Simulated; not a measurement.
# ClGaH4N2: molecular dynamics

Aim: follow the molecule's vibrations and see whether its bonds hold. The start is relaxed first. Runs: 150 steps of 0.5 fs at constant energy (fourth-order Milne integrator), with velocities drawn for 400 K; 150 steps of 0.5 fs under a Langevin thermostat at 400 K.

All numbers below are computed with an electronic-structure code (RHF/def2-SVP).

**1. The structure to begin with**

Bond lengths: Ga1–N2 1.930 Å, N2–H3 1.060 Å, N2–H4 1.060 Å, Ga1–Cl5 2.240 Å, Ga1–N6 1.930 Å, N6–H7 1.060 Å, N6–H8 1.060 Å. Angles: Ga1–N2–H3 120.0°, Ga1–N2–H4 120.0°, H3–N2–H4 120.0°, N2–Ga1–Cl5 120.0°, N2–Ga1–N6 120.0°, Cl5–Ga1–N6 120.0°, Ga1–N6–H7 120.0°, Ga1–N6–H8 120.0°, H7–N6–H8 120.0°.

As a file:

```xyz
8

Ga    0.0000    0.0000    0.0000
N     0.0000    0.0000    1.9300
H    -0.8770   -0.2713    2.4600
H     0.8770    0.2713    2.4600
Cl    1.9398    0.0000   -1.1200
N    -1.6714    0.0000   -0.9650
H    -2.3403   -0.8164   -0.8664
H    -1.9204    0.8164   -1.5936
```

**2. Relaxing the start**

input.yaml reads:

```yaml
crystal:
  periodic: [false, false, false]
  atoms:
    - { symbol: Ga, position_ang: [0.0, 0.0, 0.0] }
    - { symbol: "N", position_ang: [0.0, 0.0, 1.93] }
    - { symbol: H, position_ang: [-0.877, -0.2713, 2.46] }
    - { symbol: H, position_ang: [0.877, 0.2713, 2.46] }
    - { symbol: Cl, position_ang: [1.9398, 0.0, -1.12] }
    - { symbol: "N", position_ang: [-1.6714, 0.0, -0.965] }
    - { symbol: H, position_ang: [-2.3403, -0.8164, -0.8664] }
    - { symbol: H, position_ang: [-1.9204, 0.8164, -1.5936] }
basis:
  gaussian: { orbitals: def2-SVP }
hamiltonian:
  xc: hf
relax:
  f_tol: 0.02
  max_steps: 40
output:
  orbitals: {}
```

Started as:

```
$ dft run input.yaml --threads 1 --pin off --max-ram 2048MiB --backend cpu --events-out ev --progress --plain --runs-dir out
```

Output, cut to the lines that bear on the results:

```text
Warning: RAYON_NUM_THREADS=1 ignored (pool sized by the plan → 1); use --threads N
[...]
Functional definition: HF
[...]
1041 factors; integrals over basis functions are off by at most 2.7e-4 eV
[...]
mean field -67853.41581464 eV, -2493.5670384909 hartree, gradient 2.1e-5 eV, S^2 0.000000; 0 other end points of the search recorded, 0 dependent functions left out
[...]
reference -67853.41581464 eV, -2493.5670384909 hartree; 33, 33 occupied and 65, 65 virtual orbitals, 1041 factors
relax step   1: F+E_penalty+E_count = -67853.41581464 eV  Δ(F+E_penalty+E_count) = +0.000e0 eV  max|allowed force component| = 2.420e0 eV/Å  Δτ_max = 0.0000 Å  (37 SCF iters, accepted)
[...]
relax step   7: F+E_penalty+E_count = -67854.49603153 eV  Δ(F+E_penalty+E_count) = -1.064e-3 eV  max|allowed force component| = 4.021e-2 eV/Å  Δτ_max = 0.0681 Å  (34 SCF iters, accepted)
[...]
relax step   8: F+E_penalty+E_count = -67854.49643642 eV  Δ(F+E_penalty+E_count) = -4.049e-4 eV  max|allowed force component| = 2.074e-3 eV/Å  Δτ_max = 0.0138 Å  (28 SCF iters, accepted)
1041 factors; integrals over basis functions are off by at most 4.2e-4 eV
[...]
mean field -67854.49643642 eV, -2493.6067506087 hartree, gradient 1.2e-5 eV, S^2 0.000000; 1 other end points of the search recorded, 0 dependent functions left out
[...]
reference -67854.49643642 eV, -2493.6067506087 hartree; 33, 33 occupied and 65, 65 virtual orbitals, 1041 factors
Total energy: -67854.49643642 eV, -2493.6067506087 hartree
Atom 0 at    -0.089895     0.075437     0.053825 Å, force     0.002074    -0.000245    -0.000845 eV/Å
Atom 1 at    -0.001071    -0.088316     1.848269 Å, force     0.000361     0.000226     0.000746 eV/Å
Atom 2 at    -0.784789    -0.246833     2.448724 Å, force     0.000022     0.000413     0.000782 eV/Å
Atom 3 at     0.854087    -0.027306     2.363345 Å, force    -0.000581    -0.000894    -0.000354 eV/Å
Atom 4 at     1.765576     0.415819    -1.008843 Å, force    -0.000472     0.000924     0.000341 eV/Å
Atom 5 at    -1.601819    -0.021963    -0.925610 Å, force    -0.000590    -0.000999    -0.001044 eV/Å
Atom 6 at    -2.516460    -0.179849    -0.553588 Å, force    -0.000614     0.001315    -0.000421 eV/Å
Atom 7 at    -1.617929     0.073011    -1.921123 Å, force    -0.000200    -0.000739     0.000794 eV/Å
Dipole moment:    -0.531507    -0.098309     0.304380 e Å
```

Run time: 22 s. Hardware: 1 thread of Arm Neoverse V1, shared host; peak memory 0.2 GiB.

Step by step:

```
step  energy from step 1 (eV)  largest force component (eV/Å)
   1                   0.0000                          2.4200
   2                  -0.7994                          1.1846
   3                  -0.9268                          1.4463
   4                  -0.9877                          0.5690
   5                  -1.0627                          0.2210
   6                  -1.0792                          0.0571
   7                  -1.0802                          0.0402
   8                  -1.0806                          0.0021
```

Step 1 is the start.

After: Bond lengths: Ga1–N2 1.804 Å, N2–H3 1.000 Å, N2–H4 1.000 Å, Ga1–Cl5 2.165 Å, Ga1–N6 1.804 Å, N6–H7 1.000 Å, N6–H8 1.000 Å. Angles: Ga1–N2–H3 125.0°, Ga1–N2–H4 123.3°, H3–N2–H4 111.7°, N2–Ga1–Cl5 117.4°, N2–Ga1–N6 125.2°, Cl5–Ga1–N6 117.4°, Ga1–N6–H7 125.0°, Ga1–N6–H8 123.3°, H7–N6–H8 111.8°.

**3. Run 1**

150 steps of 0.5 fs at constant energy (fourth-order milne integrator), with velocities drawn for 400 K, from the relaxed start.

input.yaml reads:

```yaml
crystal:
  periodic: [false, false, false]
  atoms:
    - { symbol: Ga, position_ang: [-0.089895, 0.075437, 0.053825] }
    - { symbol: "N", position_ang: [-0.001071, -0.088316, 1.848269] }
    - { symbol: H, position_ang: [-0.784789, -0.246833, 2.448724] }
    - { symbol: H, position_ang: [0.854087, -0.027306, 2.363345] }
    - { symbol: Cl, position_ang: [1.765576, 0.415819, -1.008843] }
    - { symbol: "N", position_ang: [-1.601819, -0.021963, -0.92561] }
    - { symbol: H, position_ang: [-2.51646, -0.179849, -0.553588] }
    - { symbol: H, position_ang: [-1.617929, 0.073011, -1.921123] }
basis:
  gaussian: { orbitals: def2-SVP }
hamiltonian:
  xc: hf
md:
  timestep: 0.5
  n_steps: 150
  ensemble: nve_milne
  temperature: 400.0
  initial_velocities: maxwell_boltzmann
  seed: 156993
```

Started as:

```
$ dft run input.yaml --threads 1 --pin off --max-ram 2048MiB --backend cpu --events-out ev --progress --plain --runs-dir out
```

Output, cut to the lines that bear on the results:

```text
Warning: RAYON_NUM_THREADS=1 ignored (pool sized by the plan → 1); use --threads N
[...]
Functional definition: HF
[...]
1040 factors; integrals over basis functions are off by at most 5.0e-4 eV
[...]
mean field -67854.49646626 eV, -2493.6067517053 hartree, gradient 1.9e-5 eV, S^2 0.000000; 0 other end points of the search recorded, 0 dependent functions left out
[...]
reference -67854.49646626 eV, -2493.6067517053 hartree; 33, 33 occupied and 65, 65 virtual orbitals, 1040 factors
md step     0: t =     0.00 fs  T =   400.0 K  F+E_penalty+E_count = -67854.49646626 eV  E_kin = 0.310224 eV  conserved = -67854.18624226 eV  (34 SCF iters)
[...]
md step    18: t =     9.00 fs  T =   258.3 K  F+E_penalty+E_count = -67854.38661431 eV  E_kin = 0.200300 eV  conserved = -67854.18631447 eV  (34 SCF iters)
[...]
md step    36: t =    18.00 fs  T =   207.4 K  F+E_penalty+E_count = -67854.34710884 eV  E_kin = 0.160816 eV  conserved = -67854.18629267 eV  (28 SCF iters)
[...]
md step    54: t =    27.00 fs  T =   135.1 K  F+E_penalty+E_count = -67854.29108316 eV  E_kin = 0.104793 eV  conserved = -67854.18628986 eV  (26 SCF iters)
[...]
md step    72: t =    36.00 fs  T =    97.9 K  F+E_penalty+E_count = -67854.26217759 eV  E_kin = 0.075900 eV  conserved = -67854.18627804 eV  (26 SCF iters)
md step    73: t =    36.50 fs  T =    96.6 K  F+E_penalty+E_count = -67854.26114696 eV  E_kin = 0.074920 eV  conserved = -67854.18622675 eV  (36 SCF iters)
md step    74: t =    37.00 fs  T =   114.8 K  F+E_penalty+E_count = -67854.27526754 eV  E_kin = 0.089023 eV  conserved = -67854.18624484 eV  (28 SCF iters)
```

**4. The log goes on: dynamics from the start**

The log, continued, cut to the lines that bear on the results:

```text
md step    75: t =    37.50 fs  T =   149.0 K  F+E_penalty+E_count = -67854.30179102 eV  E_kin = 0.115536 eV  conserved = -67854.18625545 eV  (28 SCF iters)
[...]
md step    94: t =    47.00 fs  T =   221.1 K  F+E_penalty+E_count = -67854.35778173 eV  E_kin = 0.171474 eV  conserved = -67854.18630737 eV  (35 SCF iters)
[...]
md step   113: t =    56.50 fs  T =   158.5 K  F+E_penalty+E_count = -67854.30904510 eV  E_kin = 0.122906 eV  conserved = -67854.18613904 eV  (35 SCF iters)
[...]
md step   132: t =    66.00 fs  T =   199.3 K  F+E_penalty+E_count = -67854.34087999 eV  E_kin = 0.154581 eV  conserved = -67854.18629869 eV  (26 SCF iters)
[...]
md step   149: t =    74.50 fs  T =   190.0 K  F+E_penalty+E_count = -67854.33356236 eV  E_kin = 0.147390 eV  conserved = -67854.18617278 eV  (26 SCF iters)
[...]
md step   150: t =    75.00 fs  T =   174.7 K  F+E_penalty+E_count = -67854.32178726 eV  E_kin = 0.135493 eV  conserved = -67854.18629409 eV  (36 SCF iters)
Total energy: -67854.32178726 eV, -2493.6003323707 hartree
Atom 0 at    -0.102721     0.067120     0.042181 Å, force    -0.644552    -0.001907    -0.854147 eV/Å
Atom 1 at     0.047320    -0.052180     1.819920 Å, force     1.698125     0.497237     0.111571 eV/Å
Atom 2 at    -0.604430    -0.429371     2.444727 Å, force    -0.843290    -0.364203     0.737547 eV/Å
Atom 3 at     0.949763     0.106328     2.268782 Å, force    -0.832881    -0.214603    -0.369340 eV/Å
Atom 4 at     1.798263     0.416603    -0.974680 Å, force    -0.358116     0.017967     0.011874 eV/Å
Atom 5 at    -1.677274    -0.003694    -0.908379 Å, force     0.658135     0.350321    -1.883807 eV/Å
Atom 6 at    -2.560227    -0.392237    -0.686690 Å, force    -0.367196    -0.293373     0.963097 eV/Å
Atom 7 at    -1.736498     0.126039    -1.931021 Å, force     0.689774     0.008561     1.283205 eV/Å
Dipole moment:    -0.486976    -0.224132     0.256334 e Å
```

It took 5.4 min on 1 thread of Arm Neoverse V1, shared host; peak memory 0.2 GiB.

**5. Frames and traces**

The trajectory, every 6 steps (energies from step 0):

```
time (fs)  T (K)  potential energy change (meV/atom)  total energy change (meV/atom)
      0.0    400                                 0.0                            0.00
      3.0    289                                10.7                            0.00
      6.0    209                                18.6                            0.01
      9.0    258                                13.7                           -0.01
     12.0    196                                19.8                            0.01
     15.0    109                                28.2                            0.00
     18.0    207                                18.7                           -0.01
     21.0    248                                14.7                            0.01
     24.0    131                                26.0                            0.00
     27.0    135                                25.7                           -0.01
     30.0    192                                20.2                            0.01
     33.0    101                                29.0                            0.00
     36.0     98                                29.3                            0.00
     39.0    233                                16.2                            0.00
     42.0    218                                17.6                            0.00
     45.0    156                                23.6                            0.00
     48.0    219                                17.6                            0.00
     51.0    203                                19.1                            0.00
     54.0     99                                29.2                            0.00
     57.0    151                                24.1                           -0.01
     60.0    242                                15.3                            0.00
     63.0    199                                19.5                           -0.01
     66.0    199                                19.4                           -0.01
     69.0    285                                11.2                            0.01
     72.0    250                                14.6                           -0.01
     75.0    175                                21.8                           -0.01
```

time (fs), T (K) and a bar:
```
      0.0        400 ##############################
      3.5        299 ####################
      6.5        197 ##########
     10.0        205 ###########
     13.0        196 ##########
     16.5        175 ########
     19.5        197 ##########
     23.0        158 ######
     26.0        176 ########
     29.5        183 #########
     32.5         93 
     36.0         98 
     39.0        233 ##############
     42.5        234 ##############
     45.5        156 ######
     49.0        178 ########
     52.0        200 ##########
     55.5        142 #####
     58.5        162 #######
     62.0        206 ###########
     65.0        228 #############
     68.5        277 ##################
     71.5        240 ##############
     75.0        175 ########
```

**6. Frames from the trajectory**

Positions (Å) and forces (eV/Å):

```xyz
8
time_fs=9.5 T=235 dE=0.1281
Ga   -0.094    0.071    0.038    0.961   -0.053    1.140
N     0.030   -0.080    1.846   -1.238   -0.055    0.032
H    -0.760   -0.192    2.478    0.677    0.048   -0.536
H     0.892   -0.090    2.337    0.398    0.053    0.187
Cl    1.744    0.418   -0.983    0.637    0.039   -0.333
N    -1.567   -0.036   -0.921   -1.348    0.083    1.158
H    -2.425    0.193   -0.445    0.033   -0.238   -0.527
H    -1.642   -0.011   -1.897   -0.120    0.124   -1.120
8
time_fs=19.0 T=191 dE=0.1620
Ga   -0.089    0.067    0.035   -0.307   -0.078    0.641
N     0.051   -0.070    1.830   -1.616   -0.106    0.559
H    -0.722   -0.174    2.498    0.984    0.068   -0.891
H     0.930   -0.106    2.280    0.551    0.048    0.344
Cl    1.738    0.421   -0.965    0.928    0.058   -0.541
N    -1.603   -0.044   -0.923   -1.109    0.489    1.454
H    -2.437    0.426   -0.593    0.330   -0.413    0.015
H    -1.644   -0.069   -1.895    0.239   -0.066   -1.580
8
time_fs=28.0 T=116 dE=0.2205
Ga   -0.086    0.062    0.040   -1.676    0.059   -0.355
N     0.068   -0.060    1.815   -1.489   -0.250    1.068
H    -0.691   -0.209    2.493    0.993    0.145   -0.918
H     0.956   -0.067    2.250    0.516    0.039    0.378
Cl    1.751    0.426   -0.960    0.648    0.008   -0.495
N    -1.676   -0.043   -0.936    0.707    0.257    2.498
H    -2.496    0.501   -0.692    0.496   -0.375   -0.285
H    -1.507   -0.088   -1.891   -0.195    0.117   -1.891
8
time_fs=37.5 T=149 dE=0.1947
Ga   -0.101    0.057    0.042   -0.863    0.275   -0.461
N     0.086   -0.053    1.823   -1.181   -0.349    0.810
H    -0.669   -0.288    2.473    0.858    0.251   -0.672
H     0.969    0.011    2.282    0.151    0.008    0.090
Cl    1.780    0.430   -0.965   -0.017   -0.095   -0.178
N    -1.686   -0.044   -0.932    0.077    0.459    1.204
H    -2.525    0.506   -0.780    0.510   -0.314    0.662
H    -1.583   -0.027   -1.905    0.465   -0.234   -1.456
8
time_fs=47.0 T=221 dE=0.1387
Ga   -0.126    0.056    0.039    1.112    0.168    0.211
N     0.092   -0.052    1.841   -0.357   -0.133    0.141
H    -0.623   -0.370    2.480    0.371    0.179   -0.260
H     0.975    0.092    2.307   -0.355   -0.075   -0.275
Cl    1.809    0.432   -0.975   -0.563   -0.163    0.143
N    -1.651   -0.036   -0.929    0.458   -0.097    1.157
H    -2.441    0.423   -0.519   -0.290   -0.114   -0.550
H    -1.602   -0.051   -1.917   -0.376    0.235   -0.566
8
time_fs=56.0 T=156 dE=0.1889
Ga   -0.137    0.057    0.038    2.354    0.286    0.637
N     0.079   -0.053    1.840    0.375    0.117   -0.005
H    -0.566   -0.425    2.511    0.034    0.084   -0.115
H     0.979    0.157    2.261   -0.614   -0.203   -0.289
Cl    1.824    0.431   -0.981   -0.836   -0.181    0.318
N    -1.609   -0.030   -0.912   -1.935    0.162   -0.556
H    -2.486    0.240   -0.511   -0.054   -0.160    0.475
H    -1.763    0.041   -1.892    0.676   -0.106   -0.465
8
time_fs=65.5 T=214 dE=0.1446
Ga   -0.124    0.061    0.043    0.595    0.170   -0.607
N     0.057   -0.053    1.823    1.549    0.538    0.145
H    -0.541   -0.446    2.501   -0.539   -0.245    0.447
H     0.974    0.173    2.213   -0.909   -0.318   -0.232
Cl    1.820    0.425   -0.981   -0.774   -0.107    0.264
N    -1.653   -0.016   -0.919    1.485    0.085   -0.440
H    -2.518   -0.088   -0.445   -0.765    0.006   -0.371
H    -1.628    0.096   -1.927   -0.642   -0.128    0.794
8
time_fs=75.0 T=175 dE=0.1747
Ga   -0.103    0.067    0.042   -0.645   -0.002   -0.854
N     0.047   -0.052    1.820    1.698    0.497    0.112
H    -0.604   -0.429    2.445   -0.843   -0.364    0.738
H     0.950    0.106    2.269   -0.833   -0.215   -0.369
Cl    1.798    0.417   -0.975   -0.358    0.018    0.012
N    -1.677   -0.004   -0.908    0.658    0.350   -1.884
H    -2.560   -0.392   -0.687   -0.367   -0.293    0.963
H    -1.736    0.126   -1.931    0.690    0.009    1.283
```

Reading of run 1. The temperature starts at 400 K and averages 202 K in the second half, where it ranges from 99 to 285 K. About half is expected from a start at a minimum: kinetic energy passes into potential energy until both shares match. The total energy strays from its start by at most 0.02 meV/atom, 0.1 % of the mean kinetic energy, which is good for a step of 0.5 fs. The bonds all hold.

**7. Run 2**

150 steps of 0.5 fs under a Langevin thermostat at 400 K, from the relaxed start.

input.yaml, as its differences from that of step 3:

```diff
@@ -18,5 +18,6 @@
   n_steps: 150
-  ensemble: nve_milne
+  ensemble: nvt_langevin
   temperature: 400.0
   initial_velocities: maxwell_boltzmann
-  seed: 156993
+  seed: 816317
+  friction: 0.05
```

Started as:

```
$ dft run input.yaml --threads 1 --pin off --max-ram 2048MiB --backend cpu --events-out ev --progress --plain --runs-dir out
```

Output, cut to the lines that bear on the results:

```text
Warning: RAYON_NUM_THREADS=1 ignored (pool sized by the plan → 1); use --threads N
[...]
Functional definition: HF
[...]
1040 factors; integrals over basis functions are off by at most 5.0e-4 eV
[...]
mean field -67854.49646626 eV, -2493.6067517053 hartree, gradient 1.9e-5 eV, S^2 0.000000; 0 other end points of the search recorded, 0 dependent functions left out
[...]
reference -67854.49646626 eV, -2493.6067517053 hartree; 33, 33 occupied and 65, 65 virtual orbitals, 1040 factors
md step     0: t =     0.00 fs  T =   350.0 K  F+E_penalty+E_count = -67854.49646626 eV  E_kin = 0.361928 eV  (34 SCF iters)
[...]
md step    18: t =     9.00 fs  T =   256.5 K  F+E_penalty+E_count = -67854.35249955 eV  E_kin = 0.265281 eV  (26 SCF iters)
[...]
md step    36: t =    18.00 fs  T =   166.2 K  F+E_penalty+E_count = -67854.28703837 eV  E_kin = 0.171857 eV  (28 SCF iters)
[...]
md step    54: t =    27.00 fs  T =   324.5 K  F+E_penalty+E_count = -67854.37375943 eV  E_kin = 0.335586 eV  (34 SCF iters)
[...]
md step    72: t =    36.00 fs  T =   321.0 K  F+E_penalty+E_count = -67854.29889054 eV  E_kin = 0.331978 eV  (35 SCF iters)
md step    73: t =    36.50 fs  T =   247.8 K  F+E_penalty+E_count = -67854.24843091 eV  E_kin = 0.256224 eV  (34 SCF iters)
md step    74: t =    37.00 fs  T =   204.7 K  F+E_penalty+E_count = -67854.20127405 eV  E_kin = 0.211711 eV  (34 SCF iters)
```

**8. The log goes on: dynamics from the start**

The log, continued, cut to the lines that bear on the results:

```text
md step    75: t =    37.50 fs  T =   182.7 K  F+E_penalty+E_count = -67854.17496146 eV  E_kin = 0.188961 eV  (28 SCF iters)
[...]
md step    94: t =    47.00 fs  T =   172.6 K  F+E_penalty+E_count = -67854.20959831 eV  E_kin = 0.178516 eV  (26 SCF iters)
[...]
md step   113: t =    56.50 fs  T =   288.3 K  F+E_penalty+E_count = -67854.32038035 eV  E_kin = 0.298151 eV  (28 SCF iters)
[...]
md step   132: t =    66.00 fs  T =   383.2 K  F+E_penalty+E_count = -67854.25247510 eV  E_kin = 0.396245 eV  (34 SCF iters)
[...]
md step   149: t =    74.50 fs  T =   219.1 K  F+E_penalty+E_count = -67854.19838017 eV  E_kin = 0.226619 eV  (27 SCF iters)
[...]
md step   150: t =    75.00 fs  T =   245.5 K  F+E_penalty+E_count = -67854.22251012 eV  E_kin = 0.253851 eV  (36 SCF iters)
Total energy: -67854.22251012 eV, -2493.5966840029 hartree
Atom 0 at    -0.082836     0.063648     0.010914 Å, force    -2.015865     0.213532     0.451275 eV/Å
Atom 1 at    -0.164512     0.019868     1.820963 Å, force    -1.764442    -0.067088    -1.150540 eV/Å
Atom 2 at    -1.055170     0.189092     2.282951 Å, force     0.985342    -0.185459    -0.012236 eV/Å
Atom 3 at     0.636680     0.047167     2.374989 Å, force     0.867255     0.119292     1.145599 eV/Å
Atom 4 at     1.770110     0.393474    -0.904123 Å, force     1.089292     0.073499    -0.636967 eV/Å
Atom 5 at    -1.683727     0.127397    -0.936296 Å, force     1.417859     0.234667     0.727278 eV/Å
Atom 6 at    -2.413981    -0.485655    -0.712436 Å, force    -1.025676    -0.727476     1.001654 eV/Å
Atom 7 at    -1.648269     0.058356    -1.911617 Å, force     0.446234     0.339033    -1.526064 eV/Å
Dipole moment:    -0.321412    -0.264643     0.163817 e Å
```

It took 5.6 min on 1 thread of Arm Neoverse V1, shared host; peak memory 0.2 GiB.

(Part 1 of 2 ends here.)
